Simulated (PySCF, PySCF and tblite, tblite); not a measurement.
# 1-phenylimidazole (C9H8N2): a path driven as rotation about a bond, and NMR exchange, part 2 of 2

PySCF and tblite. Atoms count from 0.

## 10. Single-point energy, saddle of leg 1: PBE0/pcSseg-1 in benzene

What the job is given:

```
{"job": {"kind": "sp", "xc": "PBE0", "basis": "pcSseg-1", "solvent": "benzene", "pop": false}, "charge": 0, "multiplicity": 1}
C      2.956248     0.152300    -0.004467
C      2.208955     0.683824     1.031651
C      0.828996     0.603139     1.016080
C      0.168640    -0.015193    -0.044224
N     -1.229756    -0.100168    -0.065403
C     -2.108042     0.374740     0.880878
C     -3.357333     0.065533     0.439121
N     -3.281269    -0.586938    -0.752756
C     -2.015035    -0.671146    -1.026884
C      0.927924    -0.548418    -1.084830
C      2.307127    -0.463168    -1.060726
H      4.033279     0.216856     0.010734
H      2.700940     1.167016     1.862534
H      0.272963     1.025982     1.836878
H     -1.799641     0.880855     1.770173
H     -4.303554     0.268684     0.898554
H     -1.635639    -1.138434    -1.911608
H      0.448249    -1.032959    -1.919376
H      2.876950    -0.882505    -1.876329
```

Output:

```text
coarse grid: 16864 points
cycle   1  E = -456.5504759078  dE =  2.388e+00  |g| = 5.159e-01  |ddm| = 4.413e+00
cycle   2  E = -456.4511750325  dE =  9.930e-02  |g| = 8.534e-01  |ddm| = 1.285e+00
cycle   3  E = -456.6158977816  dE = -1.647e-01  |g| = 1.230e-01  |ddm| = 7.742e-01
cycle   4  E = -456.6192872836  dE = -3.390e-03  |g| = 4.091e-02  |ddm| = 1.440e-01
cycle   5  E = -456.6196767330  dE = -3.894e-04  |g| = 1.234e-02  |ddm| = 4.993e-02
cycle   6  E = -456.6197111983  dE = -3.447e-05  |g| = 3.800e-03  |ddm| = 1.318e-02
cycle   7  E = -456.6197144982  dE = -3.300e-06  |g| = 7.942e-04  |ddm| = 3.453e-03
final grid: 165832 points
cycle   8  E = -456.6819745199  dE = -5.028e-05  |g| = 7.686e-03  |ddm| = 5.233e-02
cycle   9  E = -456.6819753764  dE = -8.565e-07  |g| = 7.737e-03  |ddm| = 1.587e-02
cycle  10  E = -456.6819898587  dE = -1.448e-05  |g| = 1.036e-03  |ddm| = 7.462e-03
cycle  11  E = -456.6819900829  dE = -2.241e-07  |g| = 3.969e-04  |ddm| = 1.198e-03
cycle  12  E = -456.6819901182  dE = -3.532e-08  |g| = 1.308e-04  |ddm| = 4.298e-04
cycle  13  E = -456.6819901215  dE = -3.335e-09  |g| = 3.254e-05  |ddm| = 1.024e-04
cycle  14  E = -456.6819901217  dE = -2.079e-10  |g| = 1.052e-05  |ddm| = 3.380e-05
converged SCF energy = -456.6819901217
```

Run time: 24 s. Hardware: 1 thread of Arm Neoverse V1, shared host; peak memory 0.83 GiB.

This run: HOMO -6.71 eV, LUMO -0.92 eV; dipole 4.09 D.

**Single-point energy, minimum 1: PBE0/pcSseg-1 in benzene**

What the job is given:

```
{"job": {"kind": "sp", "xc": "PBE0", "basis": "pcSseg-1", "solvent": "benzene", "pop": false}, "charge": 0, "multiplicity": 1}
C      2.940010     0.161302    -0.018039
C      2.215966     0.463648     1.122916
C      0.836792     0.367410     1.120811
C      0.169801    -0.029124    -0.034426
N     -1.226656    -0.130250    -0.043775
C     -2.115770     0.644342     0.657556
C     -3.356311     0.177503     0.342065
N     -3.255111    -0.870361    -0.519629
C     -1.983015    -1.027058    -0.736092
C      0.898167    -0.329457    -1.181791
C      2.277394    -0.236337    -1.167313
H      4.016732     0.235612    -0.011795
H      2.726825     0.771443     2.022983
H      0.276238     0.585706     2.017102
H     -1.801666     1.459501     1.275547
H     -4.312430     0.523714     0.679111
H     -1.561236    -1.791221    -1.357412
H      0.381669    -0.621376    -2.083466
H      2.836173    -0.469496    -2.061250
```

Output:

```text
coarse grid: 16864 points
cycle   1  E = -456.5557018035  dE =  2.382e+00  |g| = 5.034e-01  |ddm| = 4.383e+00
cycle   2  E = -456.4640776544  dE =  9.162e-02  |g| = 8.263e-01  |ddm| = 1.262e+00
cycle   3  E = -456.6180621348  dE = -1.540e-01  |g| = 1.233e-01  |ddm| = 7.804e-01
cycle   4  E = -456.6214822304  dE = -3.420e-03  |g| = 4.038e-02  |ddm| = 1.476e-01
cycle   5  E = -456.6218610144  dE = -3.788e-04  |g| = 1.235e-02  |ddm| = 5.098e-02
cycle   6  E = -456.6218950637  dE = -3.405e-05  |g| = 3.819e-03  |ddm| = 1.310e-02
cycle   7  E = -456.6218984054  dE = -3.342e-06  |g| = 7.470e-04  |ddm| = 3.534e-03
final grid: 165832 points
cycle   8  E = -456.6841056221  dE = -5.838e-05  |g| = 8.042e-03  |ddm| = 6.062e-02
cycle   9  E = -456.6841065499  dE = -9.278e-07  |g| = 8.105e-03  |ddm| = 1.652e-02
cycle  10  E = -456.6841223054  dE = -1.576e-05  |g| = 1.052e-03  |ddm| = 7.799e-03
cycle  11  E = -456.6841225288  dE = -2.234e-07  |g| = 4.114e-04  |ddm| = 1.188e-03
cycle  12  E = -456.6841225657  dE = -3.693e-08  |g| = 1.457e-04  |ddm| = 4.683e-04
cycle  13  E = -456.6841225699  dE = -4.214e-09  |g| = 3.443e-05  |ddm| = 1.215e-04
cycle  14  E = -456.6841225702  dE = -2.364e-10  |g| = 9.852e-06  |ddm| = 3.656e-05
converged SCF energy = -456.6841225702
```

Wall time 24 s (1 thread of Arm Neoverse V1, shared host); peak memory 0.85 GiB.

In short: HOMO -6.74 eV, LUMO -0.81 eV; dipole 4.37 D.

## 11. Barriers, rates and exchange

What the job is given:

```
{"job": {"smiles": "c1ccc(-n2ccnc2)cc1", "charge": 0, "mult": 1, "motion": "rotation", "what": "biaryl", "atoms": [3, 4], "drives": [{"terms": [["t", [2, 3, 4, 5], 0.25], ["t", [2, 3, 4, 8], 0.25], ["t", [9, 3, 4, 5], 0.25], ["t", [9, 3, 4, 8], 0.25]], "by": 180, "n": 12}], "flip": [3, 4], "study": "path", "level": {"kind": "nmr", "xc": "PBE0", "basis": "pcSseg-1", "solvent": "benzene"}, "fields": [100, 300, 360], "first": 2, "seed": 646, "kind": "path"}, "charge": 0, "multiplicity": 1}
C      2.943210     0.125716     0.004336
C      2.196004     0.868735     0.902705
C      0.814925     0.806717     0.882267
C      0.170158    -0.011343    -0.040617
N     -1.228111    -0.078021    -0.070197
C     -2.084561     0.031476     0.996102
C     -3.342426    -0.085679     0.485523
N     -3.284783    -0.248291    -0.863940
C     -2.020414    -0.246166    -1.165476
C      0.922193    -0.760824    -0.940565
C      2.302337    -0.685892    -0.916789
H      4.021075     0.178618     0.021974
H      2.689892     1.505773     1.621100
H      0.234430     1.401763     1.570953
H     -1.735812     0.144685     2.001457
H     -4.282840    -0.061901     0.998206
H     -1.632083    -0.330545    -2.160453
H      0.424308    -1.408912    -1.645545
H      2.879334    -1.269744    -1.618095
```

Output:

```text
stationary points (kcal/mol above the start)
  n  kind          group   xTB      DFT    lowest mode
  0  minimum      C1       0.00     0.00      70.0
  1  saddle       Cs       0.93     1.36     -71.3
  2  intermediate C1      -0.00     0.01      69.7
  3  saddle       Cs       2.44     1.01     -63.8
  4  minimum      C1      -0.00     0.00      70.0

GFN2-xTB energies: T/K, barrier G, reaction G (kcal/mol), k forward, k back (1/s)
 150.00     2.30    -0.00   2.76e+09   2.75e+09
 200.00     2.38    -0.00   1.97e+10   1.96e+10
 250.00     2.48    -0.00   6.36e+10   6.34e+10
 298.15     2.59    -0.00   1.35e+11   1.34e+11
 350.00     2.72    -0.00   2.39e+11   2.38e+11
 400.00     2.86    -0.00    3.6e+11   3.59e+11
 500.00     3.16    -0.00   6.38e+11   6.37e+11

PBE0/pcSseg-1 + D3(BJ), IEF-PCM benzene energies: T/K, barrier G, reaction G (kcal/mol), k forward, k back (1/s)
 150.00     1.56    -0.00   3.02e+10   3.01e+10
 200.00     1.68    -0.00   1.05e+11   1.05e+11
 250.00     1.81    -0.00   2.24e+11   2.24e+11
 298.15     1.94    -0.00   3.69e+11   3.68e+11
 350.00     2.09    -0.00   5.46e+11   5.45e+11
 400.00     2.24    -0.00   7.28e+11   7.27e+11
 500.00     2.56    -0.00    1.1e+12    1.1e+12
```

Barriers by level (kcal/mol; entropies in cal/(mol K)). Zero-point and thermal terms come from xTB in every row. ΔG‡ leaves symmetry out; the rate counts equivalent paths (a factor of 2) and all 2 saddles; effective ΔG‡, where given, is the barrier that would give that rate by Eyring's equation alone:

```csv
level,ΔE‡,with zero-point,ΔH‡,ΔS‡,ΔG‡ (298 K),ΔE of reaction,k at 298 K (1/s),effective ΔG‡
GFN2-xTB,2.44,2.17,1.74,-2.9,2.59,0.00,1.4e+11,2.27
"PBE0/pcSseg-1 + D3(BJ), IEF-PCM benzene",1.36,1.34,0.82,-3.8,1.94,0.00,3.7e+11,1.67
```

Sites that the driver pairs across this motion, and where their lines would merge (no couplings; faster rotations or exchange between molecules can average them sooner):

```csv
nucleus,sites: shielding (ppm),proton frequency (MHz),spread (Hz),coalescence (K),lines at 298 K
¹H,H13: 23.94; H17: 23.90,100,4,below 40,1
¹H,H13: 23.94; H17: 23.90,300,11,below 40,1
¹H,H13: 23.94; H17: 23.90,360,14,below 40,1
```

## 12. Results

This closing draws on all 2 parts.

| quantity | value |
| --- | --- |
| barrier (PBE0/pcSseg-1 + D3(BJ), IEF-PCM benzene) | ΔE‡ 1.4, ΔG‡(298 K) 1.9 kcal/mol |
| barrier (GFN2-xTB) | ΔE‡ 2.4 kcal/mol |
| rate at 298 K | 3.7e+11 s⁻¹ |
| end of the path | the start, renumbered or mirrored |

In words: The barrier is 1.4 kcal/mol at the DFT level (xTB: 2.4); with thermal terms and the count of paths the DFT value gives a rate of 3.7e+11 s⁻¹ at 298 K. An error of 1.4 kcal/mol changes that rate tenfold.
